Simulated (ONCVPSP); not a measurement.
**Gd: variants of one ONCV potential**

Aim: generate and test one potential in full, then change one design choice at a time and see what happens to hardness, ghosts and transferability.

Method: ONCVPSP 4.0.1, PBE, scalar-relativistic.

2 further runs of the same task are left out: 1 that didn't finish, 1 set aside as unsound or not needed.

## Step 1: Settings

Typed settings, in words:

| Property | Result |
| --- | --- |
| element | gadolinium (Gd, Z = 64) |
| type | optimised norm-conserving Vanderbilt (ONCV) |
| frozen core | [Kr] 4d10 |
| valence charge | 18 |
| reference configuration | 4f7 5s2 5p6 5d1 6s1.5 6p0.5 |
| partial waves | 5s+6s: rc 2.60 bohr, ncon 3, nbas 7, qcut 5.7 1/bohr, 2 projectors; 5p+6p: rc 2.75 bohr, ncon 4, nbas 9, qcut 5.7 1/bohr, 2 projectors; 5d: rc 3.50 bohr, ncon 4, nbas 8, qcut 3.6 1/bohr, 1 projector; 4f: rc 1.45 bohr, ncon 4, nbas 9, qcut 10.8 1/bohr, 2 projectors, debl 3.9 Ha |
| local potential | polynomial inside 1.05 bohr (lpopt 5, dvloc0 4 Ha) |
| core correction | Teter function fitted to the true core (icmod 2), fcfact 0.25 |

An earlier all-electron run gives the scale for the radii.

All-electron outer shells of the reference configuration (PBE, scalar-relativistic, ld1.x):

```tsv
shell	level (eV)	outermost node (bohr)	outermost maximum (bohr)
4p	-277.05	0.29	0.54
4d	-148.38	0.27	0.56
5s	-50.41	0.65	1.20
5p	-27.92	0.70	1.35
4f	-9.36	–	0.56
6s	-4.51	1.60	3.37
5d	-3.06	0.79	1.95
6p	-1.64	1.92	4.50
```

## Step 2: The first potential

Input file Gd.dat:

```
# ATOM AND REFERENCE CONFIGURATION
# atsym  z   nc   nv     iexc    psfile
  Gd 64.00    9    6        4      upf
#
#   n    l    f
    1    0    2.00
    2    0    2.00
    2    1    6.00
    3    0    2.00
    3    1    6.00
    3    2   10.00
    4    0    2.00
    4    1    6.00
    4    2   10.00
    4    3    7.00
    5    0    2.00
    5    1    6.00
    5    2    1.00
    6    0    1.50
    6    1    0.50
#
# PSEUDOPOTENTIAL AND OPTIMIZATION
# lmax
    3
#
#   l,   rc,      ep,       ncon, nbas, qcut
    0    2.60    0.00    3    7    5.70
    1    2.75    0.00    4    9    5.70
    2    3.50    0.00    4    8    3.60
    3    1.45    0.00    4    9   10.80
#
# LOCAL POTENTIAL
# lloc, lpopt,  rc(5),   dvloc0
    4    5    1.05    4.00
#
# VANDERBILT-KLEINMAN-BYLANDER PROJECTORs
# l, nproj, debl
    0    2    2.20
    1    2    3.50
    2    1    1.50
    3    2    3.90
#
# MODEL CORE CHARGE
# icmod, fcfact, rcfact
    2    0.25    0.70
#
# LOG DERIVATIVE ANALYSIS
# epsh1, epsh2, depsh
   -3.00    5.00    0.02
#
# OUTPUT GRID
# rlmax, drl
    6.00    0.01
#
# TEST CONFIGURATIONS
# ncnf
    4
# nvcnf
#   n    l    f
    6
    4    3    7.00
    5    0    2.00
    5    1    6.00
    5    2    1.00
    6    0    2.00
    6    1    0.00
#
    6
    4    3    7.00
    5    0    2.00
    5    1    6.00
    5    2    1.00
    6    0    1.00
    6    1    0.00
#
    6
    4    3    7.00
    5    0    2.00
    5    1    6.00
    5    2    1.00
    6    0    0.00
    6    1    0.00
#
    6
    4    3    7.00
    5    0    1.00
    5    1    6.00
    5    2    1.00
    6    0    2.00
    6    1    0.00
#
```

Launch:

```console
$ oncvpsp.x < Gd.dat > Gd.out
```

The output, Gd.out (without the consistency checks and plot data):

```text
ONCVPSP  (Optimized Norm-Conservinng Vanderbilt PSeudopotential)
scalar-relativistic version 4.0.1

#   n    l    f        energy (Ha)
    1    0    2.00    -1.8413478E+03
    2    0    2.00    -3.0405035E+02
    2    1    6.00    -2.7055575E+02
    3    0    2.00    -6.7424708E+01
    3    1    6.00    -5.7050196E+01
    3    2   10.00    -4.3362709E+01
    4    0    2.00    -1.3600886E+01
    4    1    6.00    -1.0181541E+01
    4    2   10.00    -5.4528246E+00
    4    3    7.00    -3.4387297E-01
    5    0    2.00    -1.8524383E+00
    5    1    6.00    -1.0262342E+00
    5    2    1.00    -1.1233942E-01
    6    0    1.50    -1.6570004E-01
    6    1    0.50    -6.0205547E-02

Reference configufation results
  iterations    33
  all-electron total energy (Ha)   -1.12710677D+04

Begin loop to  construct optimized pseudo wave functions
and semi-local pseudopoentials for all angular momenta

Calculating optimized projector #   1

 for l=   0

    Fraction of norm inside rc  0.989175
    Optimizing pswf for qcut=   5.70 a_B^-1,  ecut=  16.27 Ha
    Residual kinetic energy error=  2.80D-08 Ha

    Energy error per electron        Cutoff
         Ha          eV             Ha
         0.01000     0.27211        3.06
         0.00100     0.02721        8.33
         0.00010     0.00272       10.77
         0.00001     0.00027       12.68

Calculating optimized projector #   2

 for l=   0

    Fraction of norm inside rc  0.143071
    Optimizing pswf for qcut=   5.70 a_B^-1,  ecut=  16.27 Ha
    Residual kinetic energy error=  2.07D-08 Ha

    Energy error per electron        Cutoff
         Ha          eV             Ha
         0.01000     0.27211        2.55
         0.00100     0.02721        7.59
         0.00010     0.00272       10.45
         0.00001     0.00027       12.54

Calculating optimized projector #   1

 for l=   1

    Fraction of norm inside rc  0.967331
    Optimizing pswf for qcut=   5.69 a_B^-1,  ecut=  16.22 Ha
    Residual kinetic energy error=  9.84D-10 Ha

    Energy error per electron        Cutoff
         Ha          eV             Ha
         0.01000     0.27211        5.78
         0.00100     0.02721        7.75
         0.00010     0.00272        9.51
         0.00001     0.00027       11.03

Calculating optimized projector #   2

 for l=   1

    Fraction of norm inside rc  0.049054
    Optimizing pswf for qcut=   5.69 a_B^-1,  ecut=  16.22 Ha
    Residual kinetic energy error=  3.45D-09 Ha

    Energy error per electron        Cutoff
         Ha          eV             Ha
         0.01000     0.27211        3.57
         0.00100     0.02721        5.58
         0.00010     0.00272        7.20
         0.00001     0.00027        8.55

Calculating optimized projector #   1

 for l=   2

    Fraction of norm inside rc  0.764301
    Optimizing pswf for qcut=   3.60 a_B^-1,  ecut=   6.47 Ha
    Residual kinetic energy error=  6.96D-05 Ha

    Energy error per electron        Cutoff
         Ha          eV             Ha
         0.01000     0.27211        4.16
         0.00100     0.02721        5.26
         0.00010     0.00272        6.66
         0.00001     0.00027       16.64

   Wellstate for l =  3  n =  6
     eigenvalue =   3.5561
     asymptotic potential =   4.0561
     half-point radius =  2.7259

Calculating optimized projector #   1

 for l=   3

    Fraction of norm inside rc  0.892122
    Optimizing pswf for qcut=  10.80 a_B^-1,  ecut=  58.33 Ha
    Residual kinetic energy error=  2.35D-04 Ha

    Energy error per electron        Cutoff
         Ha          eV             Ha
         0.01000     0.27211       48.37
         0.00100     0.02721       54.35
         0.00010     0.00272       90.26
         0.00001     0.00027      174.50

Calculating optimized projector #   2

 for l=   3

    Fraction of norm inside rc  0.163358
    Optimizing pswf for qcut=  10.80 a_B^-1,  ecut=  58.33 Ha
    Residual kinetic energy error=  1.90D-03 Ha

    Energy error per electron        Cutoff
         Ha          eV             Ha
         0.01000     0.27211       52.32
         0.00100     0.02721       71.13
         0.00010     0.00272      194.34
         0.00001     0.00027      220.24

Construct Vanderbilt / Kleinmman-Bylander projectors

B matrix Hermiticity error, ll=   0
   1   2    1.4126E-04

  Orthonormal projector coefficients  1.0944E+01  1.0519E+00

B matrix Hermiticity error, ll=   1
   1   2    4.6213E-05

  Orthonormal projector coefficients  7.1874E+00  5.4047E-01

B matrix Hermiticity error, ll=   3
   1   2   -7.1607E-04

  Orthonormal projector coefficients -1.2271E+01 -4.8526E+00

Model core correction analysis
  based on d2Exc/dn_idn_j

d2excae - all-electron derivatives

   -2.030012D-02   -1.249102D-02   -9.329021D-03   -3.219883D-03
   -1.171539D-03   -4.719049D-04
   -1.249078D-02   -2.636378D-02   -2.308103D-02   -8.717124D-03
   -1.634848D-03   -8.079349D-04
   -9.328821D-03   -2.308099D-02   -2.339108D-02   -1.249364D-02
   -2.786606D-03   -8.785428D-04
   -3.219764D-03   -8.716907D-03   -1.249349D-02   -1.828132D-02
   -1.552921D-02   -8.616428D-03
   -1.171391D-03   -1.634424D-03   -2.785698D-03   -1.552595D-02
   -2.557817D-02   -1.973579D-02
   -4.718205D-04   -8.078853D-04   -8.782005D-04   -8.609030D-03
   -1.972851D-02   -2.565075D-02

d2excps - pseudofunction derivatives with no core correction

   -4.342596D-02   -2.235663D-02   -1.594545D-02   -3.051123D-03
   -2.020940D-03   -8.511825D-04
   -2.235505D-02   -3.965265D-02   -2.109752D-02   -7.398973D-03
   -2.165487D-03   -7.411033D-04
   -1.594556D-02   -2.109766D-02   -2.320908D-02   -1.212182D-02
   -2.760404D-03   -8.919859D-04
   -3.050965D-03   -7.398565D-03   -1.212148D-02   -2.026084D-02
   -1.587901D-02   -8.589856D-03
   -2.020863D-03   -2.165469D-03   -2.759507D-03   -1.587577D-02
   -2.556589D-02   -1.971709D-02
   -8.511238D-04   -7.410658D-04   -8.916488D-04   -8.582477D-03
   -1.970964D-02   -2.564073D-02

rms 2nd derivative error    5.301392E-03

amplitude prefactor, scale prefactor
    3.9473    1.3422

d2excps - pseudofunction derivatives with core correction

   -2.960122D-02   -1.692858D-02   -1.308942D-02   -2.964111D-03
   -1.517187D-03   -6.717036D-04
   -1.692858D-02   -2.102760D-02   -1.889756D-02   -7.324261D-03
   -1.335715D-03   -6.046600D-04
   -1.308932D-02   -1.889737D-02   -2.201845D-02   -1.206350D-02
   -2.604423D-03   -8.216972D-04
   -2.963951D-03   -7.323835D-03   -1.206313D-02   -2.026673D-02
   -1.587107D-02   -8.585290D-03
   -1.517056D-03   -1.335274D-03   -2.603523D-03   -1.586783D-02
   -2.552130D-02   -1.970733D-02
   -6.716266D-04   -6.045953D-04   -8.213550D-04   -8.577912D-03
   -1.969988D-02   -2.563661D-02

rms 2nd derivative error    2.520797E-03

Pseudoatom total energy -109.394982

Diagnostic tests using Vanderbilt-Kleinman-Bylander pseudopotentials
  1 or more projectors used as specified by nproj input data

   l    rcore       rmatch      e in        delta e   norm test  slope test

   0   2.6067359   2.6858821  -1.8524383  -0.0000922   0.9988755   0.9988285
   0   2.6067359   2.6858821  -0.1657000   0.0000014   1.0000179   0.9999976

   1   2.7509257   2.8344498  -1.0262342   0.0000003   1.0000950   1.0000918
   1   2.7509257   2.8344498  -0.0602055   0.0000006   1.0000154   1.0000129

   2   3.5155726   3.6223130  -0.1123394  -0.0000003   0.9999995   1.0000006

   3   1.4504238   1.4944619  -0.3438730  -0.0000006   1.0002486   1.0002513
   3   1.4504238   1.4944619   3.5561270   0.0001413   1.0002228   1.0002228

 Testing for bound ghosts
   n   l    E NL Schr. Eq   E Basis Diag.   E Cutoff

   1   0       -1.852530       -1.852460     28.23
       0                       -1.845655     28.23  WARNING - GHOST(-)
   2   0       -0.165699       -0.157954     28.23

   2   1       -1.026234       -1.026225     52.54
   3   1       -0.060205       -0.035669     52.54

   3   2       -0.112340       -0.112131     20.90

   4   3       -0.343874       -0.343252    234.91

 Testing for highly-localized positive-energy ghosts
       l    <radius>/rc     E Basis Diag.   E Cutoff

       1        0.768814        2.910226     52.54  WARNING - GHOST(+)

       2        0.226330        5.039088     20.90  WARNING - GHOST(+)

Test configuration 0

psatom: WARNING lschvkbb convergence error n,l,iter=   1   0   6
ea(ii),et,emin,emax -1.852377E+00 -1.874634E+00 -1.874634E+00 -1.874634E+00
run_config: WARNING for fully non-local PS atom, stg. 2
 WARNING no output for configuration 1

Test configuration 1

psatom: WARNING lschvkbb convergence error n,l,iter=   1   0   5
ea(ii),et,emin,emax -1.852264E+00 -1.848185E+00 -1.848185E+00 -1.848185E+00
run_config: WARNING for fully non-local PS atom, stg. 1
 WARNING no output for configuration 2

Test configuration 2

psatom: WARNING lschvkbb convergence error n,l,iter=   1   0   5
ea(ii),et,emin,emax -1.857489E+00 -1.957001E+00 -1.957001E+00 -1.957001E+00
run_config: WARNING for fully non-local PS atom, stg. 1
 WARNING no output for configuration 3

Test configuration 3

psatom: WARNING lschvkbb convergence error n,l,iter=   4   3   5
ea(ii),et,emin,emax -3.535824E-01 -3.889407E-01 -3.889407E-01 -3.889407E-01
run_config: WARNING for fully non-local PS atom, stg. 1
 WARNING no output for configuration 4

Test configuration 4

psatom: WARNING lschvkbb convergence error n,l,iter=   4   3   4
ea(ii),et,emin,emax -3.515788E-01 -3.164209E-01 -3.164209E-01 -3.164209E-01
run_config: WARNING for fully non-local PS atom, stg. 1
 WARNING no output for configuration 5
```

Wall time 3.6 s (1 thread, shared host).

All-electron and pseudo partial waves u(r) = r·R(r), from the program's wave files:

| r (bohr) | 5s AE | 5s PS |
| --- | --- | --- |
| 0.175 | 0.3713 | 0.3580 |
| 0.350 | -0.3781 | 0.5740 |
| 0.525 | -0.4335 | 0.6589 |
| 0.700 | 0.1711 | 0.7046 |
| 0.875 | 0.7024 | 0.7609 |
| 1.050 | 0.9712 | 0.8179 |
| 1.225 | 1.0263 | 0.8439 |
| 1.400 | 0.9547 | 0.8207 |
| 1.575 | 0.8250 | 0.7505 |
| 1.750 | 0.6802 | 0.6483 |
| 1.925 | 0.5432 | 0.5337 |
| 2.100 | 0.4241 | 0.4229 |
| 2.275 | 0.3258 | 0.3263 |
| 2.450 | 0.2472 | 0.2476 |
| 2.625 | 0.1859 | 0.1861 |
| 2.800 | 0.1388 | 0.1390 |
| 2.975 | 0.1031 | 0.1032 |
| 3.150 | 0.0762 | 0.0763 |
| 3.325 | 0.0562 | 0.0562 |
| 3.500 | 0.0413 | 0.0413 |
| 3.675 | 0.0303 | 0.0303 |
| 3.850 | 0.0221 | 0.0222 |
| 4.025 | 0.0162 | 0.0162 |
| 4.200 | 0.0118 | 0.0118 |
| 4.375 | 0.0086 | 0.0086 |
| 4.550 | 0.0062 | 0.0062 |

Densities times 4π (e/bohr³); a dash where the program caps the true core:

| r (bohr) | pseudo valence | true core | model core |
| --- | --- | --- | --- |
| 0.175 | 8.979 | – | 78.48 |
| 0.525 | 19.83 | – | 41.81 |
| 0.875 | 18.88 | 16.11 | 10.85 |
| 1.225 | 6.055 | 1.067 | 1.032 |
| 1.575 | 2.78 | 0.07082 | 0.008276 |
| 1.925 | 1.181 | 0.004955 | 0.001595 |
| 2.275 | 0.4943 | 0.0003645 | 6.272e-06 |
| 2.625 | 0.2313 | 2.788e-05 | 3.277e-05 |
| 2.975 | 0.1292 | 2.173e-06 | 7.454e-06 |
| 3.325 | 0.08411 | 2e-07 | 1.952e-07 |
| 3.675 | 0.05912 | 0 | 0 |
| 4.025 | 0.04256 | 0 | 0 |
| 4.375 | 0.03068 | 0 | 0 |

## Step 3: Transferability, from the output's test configurations

4 tests gave no usable energy difference (4f7 5s2 5p6 5d1 6s2 6p0; 4f7 5s2 5p6 5d1 6s1 6p0; 4f7 5s2 5p6 5d1 6s0 6p0; 4f7 5s1 5p6 5d1 6s2 6p0).

## Step 4: Scattering by logarithmic derivatives

Taken from the files of the generation run. The phase is arctan(r·R′/R) of the radial function R, unwrapped, with energies in Ha. A pole is an energy at which the radial function vanishes at the test radius. The pseudo phase is shifted by a multiple of π to meet the all-electron one at the reference energy. Levels narrower than the energy grid can be missing from the poles. The last column is the largest difference on the grid between −0.5 and +0.5 Ha.

```tsv
channel	radius (bohr)	reference (Ha)	poles AE	poles PS	window around the reference with phases within 0.05 rad (Ha)	largest difference near zero (rad)
s	2.64	-1.85	-1.80, 1.84	-1.80, 1.83	below 3.3	0.000
p	2.78	-1.03	-0.93, 2.19	-0.93, 2.06, 3.14	below 2.4	0.001
d	3.56	-0.11	0.04, 1.73, 4.50	0.05, 2.13	below 0.4	0.032
f	1.47	-0.34	0.07	0.07	the whole range	0.001
```

Phases (rad) along the scan:

| E (Ha) | d AE | d PS | f AE | f PS |
| --- | --- | --- | --- | --- |
| -2.98 | 1.439 | 1.439 | 1.203 | 1.204 |
| -2.54 | 1.426 | 1.426 | 1.158 | 1.159 |
| -2.10 | 1.409 | 1.409 | 1.090 | 1.092 |
| -1.66 | 1.384 | 1.384 | 0.975 | 0.977 |
| -1.22 | 1.342 | 1.343 | 0.718 | 0.720 |
| -0.78 | 1.254 | 1.256 | -0.117 | -0.115 |
| -0.34 | 0.781 | 0.787 | -1.217 | -1.217 |
| 0.10 | -1.645 | -1.639 | -1.587 | -1.587 |
| 0.54 | -2.513 | -2.300 | -1.764 | -1.763 |
| 0.98 | -4.413 | -4.279 | -1.904 | -1.902 |
| 1.42 | -4.639 | -4.577 | -2.058 | -2.055 |
| 1.86 | -4.738 | -4.674 | -2.275 | -2.272 |
| 2.30 | -4.848 | -4.734 | -2.630 | -2.627 |
| 2.74 | -5.306 | -4.792 | -3.176 | -3.173 |
| 3.18 | -7.532 | -4.884 | -3.717 | -3.716 |
| 3.62 | -7.743 | -5.205 | -4.061 | -4.061 |
| 4.06 | -7.811 | -7.277 | -4.260 | -4.259 |
| 4.50 | -7.854 | -7.670 | -4.383 | -4.382 |
| 4.94 | -7.895 | -7.762 | -4.466 | -4.464 |

## Step 5: Convergence and ghost test

Read off the output, the cutoffs (Ha) at which the residual kinetic energy of the hardest occupied pseudo-wave falls to 1 and 0.1 mHa per electron: 54 Ha and 90 Ha.

The program's own ghost test: GHOST(-) flagged for s at -50.2 eV; GHOST(+) flagged for p at 79.2 eV, d at 137.1 eV.

Cutoff (Ha) at which the first wave of each channel reaches a given error (Ha per electron):

| error | s | p | d | f |
| --- | --- | --- | --- | --- |
| 1.0e-02 | 3.1 | 5.8 | 4.2 | 48.4 |
| 3.2e-03 | 6.5 | 6.8 | 4.8 | 51.6 |
| 1.0e-03 | 8.3 | 7.8 | 5.3 | 54.3 |
| 3.2e-04 | 9.7 | 8.6 | 5.8 | 58.3 |
| 1.0e-04 | 10.8 | 9.5 | 6.7 | 90.3 |
| 3.2e-05 | 11.8 | 10.3 | 9.4 | 157.1 |
| 1.0e-05 | 12.7 | 11.0 | 16.6 | 174.5 |

(Part 1 of 3 ends here.)
